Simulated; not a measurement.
# CuNiSe2 (NaFeO2 type): one cell, many starting occupations, part 2 of 4

DFT+U has many self-consistent solutions. How far apart do the states of CuNiSe2 (NaFeO2 type) lie when only the starting occupations change? Cell and atoms stay fixed. The start comes from a prototype table, not from a measured structure.

DFT LDA+U (U = 4 eV, J = 0.5 eV on Cu d, Ni d), plane waves, PAW. The steps go on from the part before.

**3. Natural orbitals of the symmetric run, filled by rank**

Contents of input.yaml:

```yaml
crystal:
  lattice:
    - [1.84452658, 1.06493792, 6.69633536]
    - [-1.84452658, -1.06493792, 13.39267072]
    - [0.0, -4.25975168, 13.39267072]
  atoms:
    - { symbol: Cu, position: [0.5, 0.5, 0.0], spin: 1.0 }
    - { symbol: Ni, position: [0.0, 0.0, 0.0], spin: 2.0 }
    - { symbol: Se, position: [0.2667, 0.2667, 0.0] }
    - { symbol: Se, position: [0.7333, 0.7333, 0.0] }
    - { symbol: Cu, position: [0.5, 0.5, 0.5], spin: -1.0 }
    - { symbol: Ni, position: [0.0, 0.0, 0.5], spin: -2.0 }
    - { symbol: Se, position: [0.2667, 0.2667, 0.5] }
    - { symbol: Se, position: [0.7333, 0.7333, 0.5] }
basis:
  ecutwfc: 420
  ecutrho_ratio: 4
kpoints:
  mp_grid: { grid: [6, 6, 6] }
hamiltonian:
  xc: lda
  hubbard:
    sites:
      - { site: 0, l: d, u: 4.0, j: 0.5, starting_ns: [{ spin: up, occupation_matrix: s0up }, { spin: down, occupation_matrix: s0down }] }
      - { site: 1, l: d, u: 4.0, j: 0.5, starting_ns: [{ spin: up, occupation_matrix: s1up }, { spin: down, occupation_matrix: s1down }] }
      - { site: 4, l: d, u: 4.0, j: 0.5, starting_ns: [{ spin: up, occupation_matrix: s4up }, { spin: down, occupation_matrix: s4down }] }
      - { site: 5, l: d, u: 4.0, j: 0.5, starting_ns: [{ spin: up, occupation_matrix: s5up }, { spin: down, occupation_matrix: s5down }] }
    occupation_matrices:
      s0up:
        matrix:
          - [0.97, 0.0, 0.0, 0.0, 0.0]
          - [0.0, 0.97, 0.0, 0.0, 0.0]
          - [0.0, 0.0, 0.97, 0.0, 0.0]
          - [0.0, 0.0, 0.0, 0.97, 0.0]
          - [0.0, 0.0, 0.0, 0.0, 0.97]
      s0down:
        matrix:
          - [0.96808, 0.03413, 0.01882, -0.00851, -0.01527]
          - [0.03413, 0.36472, -0.33374, 0.15094, 0.27078]
          - [0.01882, -0.33374, 0.78598, 0.08323, 0.1493]
          - [-0.00851, 0.15094, 0.08323, 0.93236, -0.06753]
          - [-0.01527, 0.27078, 0.1493, -0.06753, 0.84886]
      s1up:
        matrix:
          - [0.97, 0.0, 0.0, 0.0, 0.0]
          - [0.0, 0.97, 0.0, 0.0, 0.0]
          - [0.0, 0.0, 0.97, 0.0, 0.0]
          - [0.0, 0.0, 0.0, 0.97, 0.0]
          - [0.0, 0.0, 0.0, 0.0, 0.97]
      s1down:
        matrix:
          - [0.97, 0.0, 0.0, 0.0, 0.0]
          - [0.0, 0.33447, -0.00252, -0.00087, 0.44704]
          - [0.0, -0.00252, 0.33673, 0.44785, -0.00092]
          - [0.0, -0.00087, 0.44785, 0.65327, 0.00252]
          - [0.0, 0.44704, -0.00092, 0.00252, 0.65553]
      s4up:
        matrix:
          - [0.96808, 0.03413, 0.01882, -0.00851, -0.01527]
          - [0.03413, 0.36472, -0.33374, 0.15094, 0.27078]
          - [0.01882, -0.33374, 0.78598, 0.08323, 0.1493]
          - [-0.00851, 0.15094, 0.08323, 0.93236, -0.06753]
          - [-0.01527, 0.27078, 0.1493, -0.06753, 0.84886]
      s4down:
        matrix:
          - [0.97, 0.0, 0.0, 0.0, 0.0]
          - [0.0, 0.97, 0.0, 0.0, 0.0]
          - [0.0, 0.0, 0.97, 0.0, 0.0]
          - [0.0, 0.0, 0.0, 0.97, 0.0]
          - [0.0, 0.0, 0.0, 0.0, 0.97]
      s5up:
        matrix:
          - [0.97, 0.0, 0.0, 0.0, 0.0]
          - [0.0, 0.33447, -0.00252, -0.00087, 0.44704]
          - [0.0, -0.00252, 0.33673, 0.44785, -0.00092]
          - [0.0, -0.00087, 0.44785, 0.65327, 0.00252]
          - [0.0, 0.44704, -0.00092, 0.00252, 0.65553]
      s5down:
        matrix:
          - [0.97, 0.0, 0.0, 0.0, 0.0]
          - [0.0, 0.97, 0.0, 0.0, 0.0]
          - [0.0, 0.0, 0.97, 0.0, 0.0]
          - [0.0, 0.0, 0.0, 0.97, 0.0]
          - [0.0, 0.0, 0.0, 0.0, 0.97]
    ns_hold: { iters: 10 }
scf:
  occupations: { method: gaussian, width: 0.05 }
  lower_state_search: "off"
  max_iter: 150
output:
  forces: true
  stress: true
  eigenvalues: true
  populations: true
  hubbard:
    sites:
      - { site: 0, l: d }
      - { site: 1, l: d }
      - { site: 4, l: d }
      - { site: 5, l: d }
  write_density: true
  write_potential: true
  elf: true
  volumetric_format: npy
magnetization:
  spin_polarized: true
```

The typed matrices put 0.97 on the chosen orbitals and 0.02 on the others, and are held for 10 cycles.

The run is started by

```
dft run input.yaml --threads 4 --pin off --max-ram 6144MiB --backend cpu --events-out ev --progress --plain --runs-dir out
```

Output:

```text
Warning: crystal.symmetry: narrowed to the stabiliser of the occupation matrices — unitary ops 4 → 2, anti-unitary 4 → 2; lowered by the specified shells (site 0, l: d), (site 1, l: d), (site 4, l: d), (site 5, l: d); largest admitted image defect 4.4e-16, smallest excluded 2.7e-2 — at a splitting's scale: the group the occupation matrices' own texture admits
Warning: RAYON_NUM_THREADS=4 ignored (pool sized by the plan → 4); use --threads N
Cu: projections on atomic orbitals take those of the free atom [Ne] 3s2 3p6 3d10 4s1, of charge +0.00 (hamiltonian.pseudopotentials.projection_atoms); the dataset's partial waves leave at most 2.0e-6 of an orbital's norm unspanned inside its sphere
Ni: projections on atomic orbitals take those of the free atom [Ne] 3s2 3p6 3d8 4s2, of charge +0.00 (hamiltonian.pseudopotentials.projection_atoms); the dataset's partial waves leave at most 1.6e-6 of an orbital's norm unspanned inside its sphere
Se: projections on atomic orbitals take those of the free atom [Ar] 3d10 4s2 4p4, of charge +0.00 (hamiltonian.pseudopotentials.projection_atoms); the dataset's partial waves leave at most 2.3e-6 of an orbital's norm unspanned inside its sphere
Engine: dft, aarch64-unknown-linux-gnu
Pseudopotentials: kind: paw
Pseudopotential: Cu, paw, valence charge 19, recommended cutoff 420 eV (normal), Cu.paw
Pseudopotential: Ni, paw, valence charge 18, recommended cutoff 420 eV (normal), Ni.paw
Pseudopotential: Se, paw, valence charge 16, recommended cutoff 420 eV (normal), Se.paw
Functional definition: SPW92
  exchange = slater_x
  correlation = pw_c
Crystal: 8 atoms, lattice volume = 157.844 Å³
Basis set: ecut = 420 eV, 3091 PW (Γ)
Bands: 87, of which v1, the nominal top of the filled ones, is band 69 counted from 1 (68 counted from 0)
Symmetry: 2 space group operations
k-points: 112 of 216
Non-local potential: Cu, projectors of the file, l = 0: 3, l = 1: 2, l = 2: 3, l = 3: 1
Non-local potential: Ni, projectors of the file, l = 0: 3, l = 1: 2, l = 2: 3, l = 3: 1
Non-local potential: Se, projectors of the file, l = 0: 2, l = 1: 2, l = 2: 3, l = 3: 1
PAW form: soft (Blöchl's): semilocal exchange-correlation on the pseudo side does not see the compensation charge
PAW frozen core: Cu, regenerated for the run's functional, and the local potential with it (the file was generated under x = pbe(κ = 0.804, μ = 0.2195149727645171), c = pbe(β = 0.06672455060314922))
PAW frozen core: Ni, regenerated for the run's functional, and the local potential with it (the file was generated under x = pbe(κ = 0.804, μ = 0.2195149727645171), c = pbe(β = 0.06672455060314922))
PAW frozen core: Se, regenerated for the run's functional, and the local potential with it (the file was generated under x = pbe(κ = 0.804, μ = 0.2195149727645171), c = pbe(β = 0.06672455060314922))
PAW one-centre angular grid: Cu, 590 points (default); XC on 64 Gauss nodes
PAW one-centre angular grid: Ni, 590 points (default); XC on 64 Gauss nodes
PAW one-centre angular grid: Se, 590 points (default); XC on 64 Gauss nodes
Initial density: superposition of atomic densities (chi_scale 0.1, normalization cell)
Starting moments: Σ|m| = 6 μB on 4 of 8 sites
Initial wavefunctions: pseudopotential atomic-orbital guess
Functional: x = slater, c = lda
SCF iter   1: F=—  HF=-46188.428303 eV  |F-HF|=—  |Δ(HF+E_count)|=         —  Δρ=1.14e-1 (↑1.14e-1 ↓1.14e-1)  dr2=7.21e1  dr2_m=4.71e0  M=0.000 μB ∫|m|=4.375 μB  β_m=0.30  ethr=3.10e-3  ⟨swp⟩=5.4  Hψ=33521  notcnv=0  defer=109
preconditioner: auto → Kerker (q_TF=auto, 2.668 Å⁻¹)  [metal: Δε(μ)=0.009 eV  Ē_g=10.064 eV  σ=0.050 eV  W_gap=0.11  n_scr=52 (ndim 8)  ℏωp=24.0 eV  f_vac=0.027  D(μ)=6.14/eV (n_scr^D=52)]
spin=Collinear: Kerker preconditioning applied to the charge; magnetization (m = ρ↑ − ρ↓) channel mixes plain (no charge-response kernel on spin).
SCF iter   2: F=—  HF=-46184.255777 eV  |F-HF|=—  |Δ(HF+E_count)|=    4.17e0  Δρ=7.49e-2 (↑7.49e-2 ↓7.49e-2)  dr2=7.63e0  dr2_m=4.10e0  M=0.000 μB ∫|m|=3.486 μB  β_m=0.30  ethr=3.10e-3  ⟨swp⟩=3.1  Hψ=22829  notcnv=0  defer=1361
SCF iter   3: F=—  HF=-46183.194278 eV  |F-HF|=—  |Δ(HF+E_count)|=    1.06e0  Δρ=4.30e-2 (↑4.30e-2 ↓4.30e-2)  dr2=1.42e1  dr2_m=6.35e-1  M=0.000 μB ∫|m|=5.051 μB  β_m=0.30  ethr=3.10e-3  ⟨swp⟩=3.0  Hψ=19953  notcnv=0  defer=1382
[... 14 lines left out ...]
spin-set hold released at iteration 15 (site moments' squared step at or under half its running peak, from the soft ceiling on): the magnetisation degrees of freedom join the quasi-Newton model from the next iteration; the mixer history was flushed
[... 8 lines left out ...]
SCF iter  24: F=—  HF=-46186.186656 eV  |F-HF|=—  |Δ(HF+E_count)|=   3.51e-6  Δρ=4.90e-5 (↑4.90e-5 ↓4.90e-5)  dr2=8.09e-6  dr2_m=1.26e-6  M=0.000 μB ∫|m|=2.262 μB  β_m=0.91  ethr=1.64e-7  ⟨swp⟩=2.0  Hψ=10835  notcnv=0  defer=1395
SCF iter  25: F=—  HF=-46186.186540 eV  |F-HF|=—  |Δ(HF+E_count)|=   1.17e-4  Δρ=1.99e-5 (↑1.99e-5 ↓1.99e-5)  dr2=1.53e-6  dr2_m=1.34e-7  M=0.000 μB ∫|m|=2.262 μB  β_m=0.91  ethr=5.86e-9  ⟨swp⟩=2.0  Hψ=11749  notcnv=0  defer=1395
SCF iter  26: F=-46186.186539 eV  HF=-46186.186540 eV  |F-HF|=8.59e-9  |Δ(HF+E_count)|=   2.91e-8  Δρ=2.08e-6 (↑2.08e-6 ↓2.08e-6)  dr2=2.49e-8  dr2_m=1.18e-9  M=0.000 μB ∫|m|=2.261 μB  ethr=7.25e-11  ⟨swp⟩=13.2  Hψ=78784  notcnv=0
WARN: hamiltonian.hubbard: on 2 of 8 specified blocks the occupation matrix of this SCF's result fails the test of the specified filling. At site 0 ↓ (sites count from 0 in the list of atoms of the cell that this SCF solves) the least filled combination of the orbitals specified full has occupation 0.984, and the fullest combination of the orbitals specified empty has occupation 0.982; the filling counts as kept where the first is at least 0.75 and exceeds the second by more than 0.25. The same holds at site 4 ↑. The state of this SCF's result may not hold the specified filling, though these bounds can also misjudge a state that does. This warning does not say which state is lower in energy, or whether the specified filling is a self-consistent state at all; see hamiltonian.hubbard.sites[].starting_ns, Limitations, and scf.initial_density.shell_occupations in the input reference
SCF 1 converged in 26 iterations: F = -46186.186539 eV  dr2 = 2.49e-8
SCF converged after 26 iterations
Magnetization: 0.0000 μB (69.0000 up, 69.0000 down)
Absolute magnetization: 2.2640 μB (∫|ρ↑−ρ↓|, with the PAW one-centre terms)
Spin contamination: 1.1835 ħ² per cell (⟨S²⟩ above its minimum at these occupations)
Per-site moments (μB) at R_I (Å): [(0.01617419350032178, 1.2079098564788668), (0.891251519164743, 1.0376826075794598), (-0.002761919017770025, 1.0376826075794605), (-0.0027619190177700045, 1.0376826075794598), (-0.016174193500321787, 1.2079098564788666), (-0.891251519164743, 1.0376826075794598), (0.0027619190177700027, 1.0376826075794607), (0.0027619190177699945, 1.0376826075794598)]
Free energy (F): -46186.186539 eV
Harris-Foulkes:  -46186.186540 eV  (|F-HF|=8.59e-9)
Internal energy: -46186.182336 eV  (E = F + TS)
E sigma→0 (E₀):  -46186.184438 eV
Entropy (-TS):   -0.004203 eV (-0.525 meV/atom)
Fermi energy:    9.166238 eV
--- Per-component energies (eV) ---
  E_band       = -3328.656892
  E_kinetic    = 1630.582650
  E_local      = -28185.156581  (includes V_loc(G=0)·N_el)
  E_nonlocal   = -238.520548
  E_hartree    = 12765.608350
  E_xc         = -746.278893
  E_vxc        = -823.930484  (∫ρ·V_xc dr)
  E_hubbard    = 2.853731  (on-site DFT+U / exact-exchange correction)
  E_vhub       = -59.450694  (the Hubbard potential's part of the band-sum identity)
  E_paw        = -13665.191833  (= ΣΔE_a)
  E_vpaw       = -1183.396920  (= ΣTr[D̂ρ^β])
  E_aug_tail   = -0.001100  (compensation charges beyond the density's cutoff)
  E_ewald      = -17760.715122
  E_core_change = 10.637010  (= ΣΔE_core)
  E_smearing   = -0.004203  (= −TS)
  E_closure    = -0.000000  (closes the sum)
  Σ components = -46186.186539   (vs F -46186.186539, Δ=0.00e0)
--- DFT+U+J on-site energies (Liechtenstein; fll double counting; per corrected site; eV) ---
  site 0 (l=d): U=4.0000  J=0.5000  Tr N=9.8938  E_int=166.405218  E_dc=166.222964  E_U=0.182254
  site 1 (l=d): U=4.0000  J=0.5000  Tr N=8.7229  E_int=128.550332  E_dc=127.305720  E_U=1.244612
  site 4 (l=d): U=4.0000  J=0.5000  Tr N=9.8938  E_int=166.405218  E_dc=166.222964  E_U=0.182254
  site 5 (l=d): U=4.0000  J=0.5000  Tr N=8.7229  E_int=128.550332  E_dc=127.305720  E_U=1.244612
--- Specified on-site occupations, and those of the state reported ---
  electrons in the specified blocks: 33.1000 specified, 37.2333 found
  site 0 (l=d) ↓: largest change of an orbital's occupation 0.9624; electrons 3.9000 specified, 4.9574 found; spectral distance 0.9637
  site 4 (l=d) ↑: largest change of an orbital's occupation 0.9624; electrons 3.9000 specified, 4.9574 found; spectral distance 0.9637
  site 5 (l=d) ↑: largest change of an orbital's occupation 0.4892; electrons 2.9500 specified, 3.9247 found; spectral distance 0.6636
  site 1 (l=d) ↓: largest change of an orbital's occupation 0.4892; electrons 2.9500 specified, 3.9247 found; spectral distance 0.6636
  site 1 (l=d) ↑: largest change of an orbital's occupation 0.0618; electrons 4.8500 specified, 4.7982 found; spectral distance 0.0807
  site 5 (l=d) ↓: largest change of an orbital's occupation 0.0618; electrons 4.8500 specified, 4.7982 found; spectral distance 0.0807
  site 0 (l=d) ↑: largest change of an orbital's occupation 0.0275; electrons 4.8500 specified, 4.9364 found; spectral distance 0.0469
  site 4 (l=d) ↓: largest change of an orbital's occupation 0.0275; electrons 4.8500 specified, 4.9364 found; spectral distance 0.0469
--- Forces (eV/Å), atoms counted from 1 ---
  atom   1  Cu     0.00000000     0.00000000     0.00000000
  atom   2  Ni     0.00000000     0.00000000     0.00000000
  atom   3  Se     0.06152393     0.03552068    -0.25737326
  atom   4  Se    -0.06152393    -0.03552068     0.25737326
  atom   5  Cu     0.00000000     0.00000000     0.00000000
  atom   6  Ni     0.00000000     0.00000000     0.00000000
  atom   7  Se     0.06152393     0.03552068    -0.25737326
  atom   8  Se    -0.06152393    -0.03552068     0.25737326
  max |Σ_I F_I| component: 0.00e0 eV/Å
--- Stress (GPa, compression-positive) ---
      -13.173848      -0.123532      -0.264481
       -0.123532     -13.031206      -0.152697
       -0.264486      -0.152701     -14.727445
  P = ⅓ Tr σ = -13.6442 GPa (-136.442 kbar)
--- Band table (eV; the first three rows and the last of 224) ---
[... 4 lines left out ...]
Occupation matrices written to <dir>
--- Löwdin populations: 8 sites ---
  site symbol       q [e]    m [muB]
     0     Cu     18.5496     0.0319
     1     Ni     17.3602     0.8651
     2     Se     16.4170    -0.0186
     3     Se     16.4170    -0.0186
     4     Cu     18.5496    -0.0319
     5     Ni     17.3602    -0.8651
     6     Se     16.4170     0.0186
     7     Se     16.4170     0.0186
  spilling = 0.003714 (of n_electrons = 138.000000)
--- Occupation matrices: 4 shells (run DFT+U table (all-electron-ortho-atomic); ε = 3.85e-3) ---
  Cu0 d_3D: site group D3d (-3m); on the run's cell C2h (2/m)
  Cu0 d_3D up     Tr n = 4.9364  λ = 0.972 0.974 0.996 0.998 0.998  [2× xz 0.39 Eg(1.00)/Ag(0.50) | 3× z2 0.33 Eg(0.67)/Ag(0.67)]
  Cu0 d_3D dn     Tr n = 4.9574  λ = 0.982 0.984 0.996 0.998 0.998  [2× xz 0.41 Eg(1.00)/Ag(0.50) | 3× z2 0.33 Eg(0.67)/Ag(0.67)]
  specified occupation → Cu0 d_3D up: matrix, ‖Δ‖_F = 0.0469, Tr Δ = -0.0864, displaced = 0.0432, d_λ = 0.0469; orbital distance = 0.0000
  specified occupation → Cu0 d_3D dn: matrix, ‖Δ‖_F = 0.9637, Tr Δ = -1.0574, displaced = 0.5287, d_λ = 0.9637; orbital distance = 0.7071
  Ni1 d_3D: site group D3d (-3m); on the run's cell C2h (2/m)
  Ni1 d_3D up     Tr n = 4.7982  λ = 0.908 0.928 0.987 0.987 0.988  [xz 0.47 (Eg 1.00) Eg(1.00)/Ag(1.00) | yz 0.47 (Eg 1.00) Eg(1.00)/Bg(1.00) | 3× z2 0.33 (T2g 1.00) Eg(0.67)/Ag(0.67)]
  Ni1 d_3D dn     Tr n = 3.9247  λ = 0.468 0.509 0.982 0.982 0.983  [yz 0.50 (Eg 1.00) Eg(1.00)/Bg(1.00) | xz 0.50 (Eg 1.00) Eg(1.00)/Ag(1.00) | 3× z2 0.33 (T2g 1.00) Eg(0.67)/Ag(0.67)]
  specified occupation → Ni1 d_3D up: matrix, ‖Δ‖_F = 0.0807, Tr Δ = +0.0518, displaced = 0.0781, d_λ = 0.0807; orbital distance = 0.0000
  specified occupation → Ni1 d_3D dn: matrix, ‖Δ‖_F = 0.6636, Tr Δ = -0.9747, displaced = 0.4873, d_λ = 0.6636; orbital distance = 0.0012
  Cu4 d_3D: site group D3d (-3m); on the run's cell C2h (2/m)
  Cu4 d_3D up     Tr n = 4.9574  λ = 0.982 0.984 0.996 0.998 0.998  [2× xz 0.41 Eg(1.00)/Ag(0.50) | 3× z2 0.33 Eg(0.67)/Ag(0.67)]
  Cu4 d_3D dn     Tr n = 4.9364  λ = 0.972 0.974 0.996 0.998 0.998  [2× xz 0.39 Eg(1.00)/Ag(0.50) | 3× z2 0.33 Eg(0.67)/Ag(0.67)]
  specified occupation → Cu4 d_3D up: matrix, ‖Δ‖_F = 0.9637, Tr Δ = -1.0574, displaced = 0.5287, d_λ = 0.9637; orbital distance = 0.7071
  specified occupation → Cu4 d_3D dn: matrix, ‖Δ‖_F = 0.0469, Tr Δ = -0.0864, displaced = 0.0432, d_λ = 0.0469; orbital distance = 0.0000
  Ni5 d_3D: site group D3d (-3m); on the run's cell C2h (2/m)
  Ni5 d_3D up     Tr n = 3.9247  λ = 0.468 0.509 0.982 0.982 0.983  [yz 0.50 (Eg 1.00) Eg(1.00)/Bg(1.00) | xz 0.50 (Eg 1.00) Eg(1.00)/Ag(1.00) | 3× z2 0.33 (T2g 1.00) Eg(0.67)/Ag(0.67)]
  Ni5 d_3D dn     Tr n = 4.7982  λ = 0.908 0.928 0.987 0.987 0.988  [xz 0.47 (Eg 1.00) Eg(1.00)/Ag(1.00) | yz 0.47 (Eg 1.00) Eg(1.00)/Bg(1.00) | 3× z2 0.33 (T2g 1.00) Eg(0.67)/Ag(0.67)]
  specified occupation → Ni5 d_3D up: matrix, ‖Δ‖_F = 0.6636, Tr Δ = -0.9747, displaced = 0.4873, d_λ = 0.6636; orbital distance = 0.0012
  specified occupation → Ni5 d_3D dn: matrix, ‖Δ‖_F = 0.0807, Tr Δ = +0.0518, displaced = 0.0781, d_λ = 0.0807; orbital distance = 0.0000
  Tr n, λ and their labels are of the run-group-symmetrised matrices; stabiliser: 8 of 16 elements of G0×{1,Θ} (closed), max defect 4.9e-7 at τ = 8.2e-4
```

Run time: 100 s. Hardware: 4 threads of Arm Neoverse V1, shared host; peak memory 2.7 GiB.

Result: no gap, pressure -13.6 GPa, moments in spheres Ni 0.89, -0.89 μB, largest force component 0.26 eV/Å, 2 symmetry operations imposed. The program reports that the typed filling wasn't kept.

How the shells are filled (orbitals counted by the eigenvalues of the occupation matrices):

```csv
shell,channel,electrons,over 0.8,0.2 to 0.8,under 0.2
Cu 3d (atom 1),up,4.94,5,0,0
Cu 3d (atom 1),down,4.96,5,0,0
Ni 3d (atom 2),up,4.80,5,0,0
Ni 3d (atom 2),down,3.92,3,2,0
Cu 3d (atom 5),up,4.96,5,0,0
Cu 3d (atom 5),down,4.94,5,0,0
Ni 3d (atom 6),up,3.92,3,2,0
Ni 3d (atom 6),down,4.80,5,0,0
```

Density in a lattice plane of the grid's cell (edges 7.03 and 13.56 Å, at 0.000 of the third edge), which holds Cu and Ni and Se.

Ten even steps from '0' (0.03 e/Å³) to '9' (70.62 e/Å³):
```
030000000000
000000000000
000000000000
000000000000
000000003200
000000000210
000000000000
000000000000
000003000000
000000900000
000000030000
000000000000
000000000000
001200000000
000230000000
000000000000
000000000000
000000000000
000000000003
800000000000
```
Columns run along the first of these edges and rows up along the second, over one cell in 12 and 20 even steps from the bottom left corner. Atoms in the plane (fractional): Cu at (0.50, 0.50), Ni at (0.00, 0.00), Se at (0.27, 0.27), Se at (0.73, 0.73).

ELF in the same plane.

Ten even steps from ' ' (0.03) to '@' (0.93):
```
--++::::++++::        ..
....--..++%%##++..      
  ....::..##%%%%##::    
      ....::%%****%%==  
            ::##::--%%==
--            ::##--==%%
%%::......      ..**####
%%**....::..        ++%%
****==..::##::        ::
..::--..  ::@@::  ..--::
**::        ::##::..==**
%%%%++        ..::....**
%%####**..      ......::
--%%==--##::            
  ==%%--::##::          
    ==%%****%%::....    
      ::##%%%%##..::....
..      ..++##%%++..--..
--..        ::++++::::++
##--......      ......--
```
Columns run along the first of these edges and rows up along the second, over one cell in 12 and 20 even steps from the bottom left corner. Atoms in the plane (fractional): Cu at (0.50, 0.50), Ni at (0.00, 0.00), Se at (0.27, 0.27), Se at (0.73, 0.73).

Both are smooth fields of the valence electrons: close to the nuclei they are not physical.

Spin density (up less down) in a lattice plane of the grid's cell (edges 7.03 and 13.56 Å, at 0.000 of the third edge), which holds Cu and Ni and Se.

Ten even steps from '0' (-0.13 e/Å³) to '9' (3.64 e/Å³):
```
031000000000
000000000000
000000000000
000000000000
000000000000
000000000000
000000000000
000000000000
000000000000
000000000000
000000000000
000000000000
000000000000
000000000000
000000000000
000000000000
000000000000
000000000000
000000000013
900000000000
```
Columns run along the first of these edges and rows up along the second, over one cell in 12 and 20 even steps from the bottom left corner. Atoms in the plane (fractional): Cu at (0.50, 0.50), Ni at (0.00, 0.00), Se at (0.27, 0.27), Se at (0.73, 0.73).

The highest ELF values outside the cores: 0.82 on the Se–Ni line, 0.8 Å from Se; 0.81 in the shell around Se, 0.8 Å from Se; 0.81 beside Se, off the lines to its neighbours, 0.8 Å from Se.

(Continued in part 3 of 4.)
